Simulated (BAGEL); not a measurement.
**SiN2H6O (SMILES N[SiH](N)O): HF/3-21G (density fitting with qzvpp-jkfit)**

What is the vertical ionisation energy of SiN2H6O at HF/3-21G (density fitting with qzvpp-jkfit)? 

The calculation is run with BAGEL 1.2.2.

## (1) The system as given

SiN2H6O: 10 atoms, total charge 0, spin state singlet. As SMILES, `N[SiH](N)O`. The coordinates come from a PBE0-D4/def2-TZVP relaxation. This is one conformer, not always the lowest.

Bond lengths: N1–Si2 1.713 Å, Si2–N3 1.706 Å, Si2–O4 1.648 Å, N1–H5 1.007 Å, N1–H6 1.007 Å, Si2–H7 1.482 Å, N3–H8 1.007 Å, N3–H9 1.006 Å, O4–H10 0.959 Å. Some angles: N1–Si2–N3 104.7°, N1–Si2–O4 106.6°, N3–Si2–O4 119.3°, N1–Si2–H7 118.9°, N3–Si2–H7 106.1°, O4–Si2–H7 102.2°, Si2–N1–H5 119.8°, Si2–N1–H6 119.6°, Si2–N3–H8 121.6°, Si2–N3–H9 120.9°.

## (2) A single-point energy at HF/3-21G (density fitting with qzvpp-jkfit)

job.json reads:

```json
{ "bagel" : [

{
  "title" : "molecule",
  "basis" : "3-21g",
  "df_basis" : "qzvpp-jkfit",
  "angstrom" : true,
  "geometry" : [
    { "atom" : "N", "xyz" : [   -0.775500,    1.215500,   -0.137800 ] },
    { "atom" : "Si", "xyz" : [    0.492300,    0.085700,    0.087100 ] },
    { "atom" : "N", "xyz" : [   -0.248600,   -1.249800,    0.847400 ] },
    { "atom" : "O", "xyz" : [    1.206700,   -0.118300,   -1.384200 ] },
    { "atom" : "H", "xyz" : [   -0.620700,    2.036300,   -0.700200 ] },
    { "atom" : "H", "xyz" : [   -1.413200,    1.405300,    0.618200 ] },
    { "atom" : "H", "xyz" : [    1.642700,    0.459500,    0.944000 ] },
    { "atom" : "H", "xyz" : [   -1.123500,   -1.625000,    0.519700 ] },
    { "atom" : "H", "xyz" : [    0.302300,   -1.942900,    1.325300 ] },
    { "atom" : "H", "xyz" : [    0.620800,   -0.317400,   -2.116600 ] }
  ]
},
{ "title" : "hf" },
{ "title" : "print", "file" : "orbitals.molden", "orbitals" : true }

]}
```

Command:

```sh
$ BAGEL_NUM_THREADS=1 BAGEL job.json > job.out
```

The log of the run:

```text
* using 1 threads per process

  ===============================================================
  ===============================================================

  *** Geometry ***

  { "atom" : "N", "xyz" : [     -1.465483,      2.296962,     -0.260404 ] },
  { "atom" : "Si", "xyz" : [      0.930312,      0.161950,      0.164595 ] },
  { "atom" : "N", "xyz" : [     -0.469786,     -2.361780,      1.601354 ] },
  { "atom" : "O", "xyz" : [      2.280333,     -0.223555,     -2.615759 ] },
  { "atom" : "H", "xyz" : [     -1.172953,      3.848049,     -1.323186 ] },
  { "atom" : "H", "xyz" : [     -2.670561,      2.655632,      1.168229 ] },
  { "atom" : "H", "xyz" : [      3.104253,      0.868329,      1.783901 ] },
  { "atom" : "H", "xyz" : [     -2.123107,     -3.070805,      0.982091 ] },
  { "atom" : "H", "xyz" : [      0.571264,     -3.671549,      2.504454 ] },
  { "atom" : "H", "xyz" : [      1.173142,     -0.599799,     -3.999794 ] },

  Number of auxiliary basis functions:      467

  Since a DF basis is specified, we compute 2- and 3-index integrals:
    o Being stored without compression. Storage requirement is 0.010 GB

  Number of basis functions:       52
  Number of electrons      :       42

    * METHOD: MOLECULE                             0.40

  *** RHF ***

  === Nuclear Repulsion ===
   186.6158375774

      * DIIS with orbital gradients will be used.

  === RHF iteration (3-21g) ===
      0       -473.52401758          0.03340270           0.06
      1       -473.68455591          0.01635014           0.04
      2       -473.73291903          0.00130062           0.04
      3       -473.73347131          0.00040216           0.04
      4       -473.73350864          0.00008275           0.04
      5       -473.73351282          0.00001572           0.04
      6       -473.73351302          0.00000352           0.04
      7       -473.73351303          0.00000062           0.05
      8       -473.73351303          0.00000024           0.05
      9       -473.73351303          0.00000008           0.06
     10       -473.73351303          0.00000002           0.06
     11       -473.73351303          0.00000001           0.06
    * SCF iteration converged.

    * Permanent dipole moment:
           (    0.881047,     0.129055,     0.042249) a.u.

    * METHOD: HF                                   0.81

    * METHOD: PRINT                                0.01

  ===============================================================
```

Wall time 1.7 s (1 thread of Intel Xeon at 2.50GHz (Skylake/Cascade Lake), shared host); peak memory 0.08 GiB.

## (3) The doublet cation at the same level

job.json reads:

```json
{ "bagel": [

{
  "title": "molecule",
  "basis": "3-21g",
  "df_basis": "qzvpp-jkfit",
  "angstrom": true,
  "geometry": [
    { "atom": "N", "xyz": [      -0.775500,       1.215500,      -0.137800 ] },
    { "atom": "Si", "xyz": [       0.492300,       0.085700,       0.087100 ] },
    { "atom": "N", "xyz": [      -0.248600,      -1.249800,       0.847400 ] },
    { "atom": "O", "xyz": [       1.206700,      -0.118300,      -1.384200 ] },
    { "atom": "H", "xyz": [      -0.620700,       2.036300,      -0.700200 ] },
    { "atom": "H", "xyz": [      -1.413200,       1.405300,       0.618200 ] },
    { "atom": "H", "xyz": [       1.642700,       0.459500,       0.944000 ] },
    { "atom": "H", "xyz": [      -1.123500,      -1.625000,       0.519700 ] },
    { "atom": "H", "xyz": [       0.302300,      -1.942900,       1.325300 ] },
    { "atom": "H", "xyz": [       0.620800,      -0.317400,      -2.116600 ] }
  ]
},

{ "title": "uhf", "charge": 1, "nopen": 1 },

{ "title": "print", "file": "orbitals.molden", "orbitals": true }

]}
```

Command:

```sh
$ BAGEL_NUM_THREADS=1 BAGEL job.json > job.out
```

The log of the run:

```text
* using 1 threads per process

  ===============================================================
  ===============================================================

  *** Geometry ***

  { "atom" : "N", "xyz" : [     -1.465483,      2.296962,     -0.260404 ] },
  { "atom" : "Si", "xyz" : [      0.930312,      0.161950,      0.164595 ] },
  { "atom" : "N", "xyz" : [     -0.469786,     -2.361780,      1.601354 ] },
  { "atom" : "O", "xyz" : [      2.280333,     -0.223555,     -2.615759 ] },
  { "atom" : "H", "xyz" : [     -1.172953,      3.848049,     -1.323186 ] },
  { "atom" : "H", "xyz" : [     -2.670561,      2.655632,      1.168229 ] },
  { "atom" : "H", "xyz" : [      3.104253,      0.868329,      1.783901 ] },
  { "atom" : "H", "xyz" : [     -2.123107,     -3.070805,      0.982091 ] },
  { "atom" : "H", "xyz" : [      0.571264,     -3.671549,      2.504454 ] },
  { "atom" : "H", "xyz" : [      1.173142,     -0.599799,     -3.999794 ] },

  Number of auxiliary basis functions:      467

  Since a DF basis is specified, we compute 2- and 3-index integrals:
    o Being stored without compression. Storage requirement is 0.010 GB

  Number of basis functions:       52
  Number of electrons      :       42

    * METHOD: MOLECULE                             0.35

  *** Open-shell HF ***

  === Nuclear Repulsion ===
   186.6158375774

      * DIIS with orbital gradients will be used.

  === UHF iteration (3-21g) ===
      0       -473.20596911          0.05677865           0.13
      1       -473.36142925          0.03023135           0.13
      2       -473.40011201          0.01750677           0.13
      3       -473.41554701          0.00259681           0.13
      4       -473.41851030          0.00128292           0.14
      5       -473.41932530          0.00057693           0.10
      6       -473.41954621          0.00025794           0.13
      7       -473.41963371          0.00013854           0.12
      8       -473.41965929          0.00004126           0.15
      9       -473.41965984          0.00001700           0.15
     10       -473.41966015          0.00000584           0.14
     11       -473.41966043          0.00000221           0.13
     12       -473.41966049          0.00000159           0.13
     13       -473.41966051          0.00000097           0.11
     14       -473.41966051          0.00000044           0.11
     15       -473.41966051          0.00000016           0.11
     16       -473.41966051          0.00000008           0.11
     17       -473.41966051          0.00000005           0.11
     18       -473.41966051          0.00000001           0.14
     19       -473.41966051          0.00000001           0.14
    * SCF iteration converged.

    * S^2 (UHF) is 0.7594

    * Permanent dipole moment:
           (    2.151447,    -1.511434,    -0.035494) a.u.

    * METHOD: UHF                                  2.81

    * METHOD: PRINT                                0.01

  ===============================================================
```

Wall time 3.9 s (1 thread of Intel Xeon at 2.50GHz (Skylake/Cascade Lake), shared host); peak memory 0.08 GiB.

## (4) Summary of results

Level: HF/3-21G (density fitting with qzvpp-jkfit).

| quantity | value |
| --- | --- |
| singlet SiN2H6O: total energy | -473.73351 Eh |
| singlet SiN2H6O: dipole moment | 2.27 D |
| singlet SiN2H6O: HOMO energy | -10.64 eV |
| singlet SiN2H6O: LUMO energy | 6.53 eV |
| singlet SiN2H6O: HOMO–LUMO gap | 17.17 eV |
| doublet cation: total energy | -473.41966 Eh |
| doublet cation: ⟨S²⟩ | 0.759 |
| vertical ionisation energy (to the doublet cation) | 8.540 eV |

Removing an electron at fixed nuclei costs 8.54 eV (824 kJ/mol). The negative HOMO energy of the first species, 10.64 eV, lies 2.10 eV above that difference.
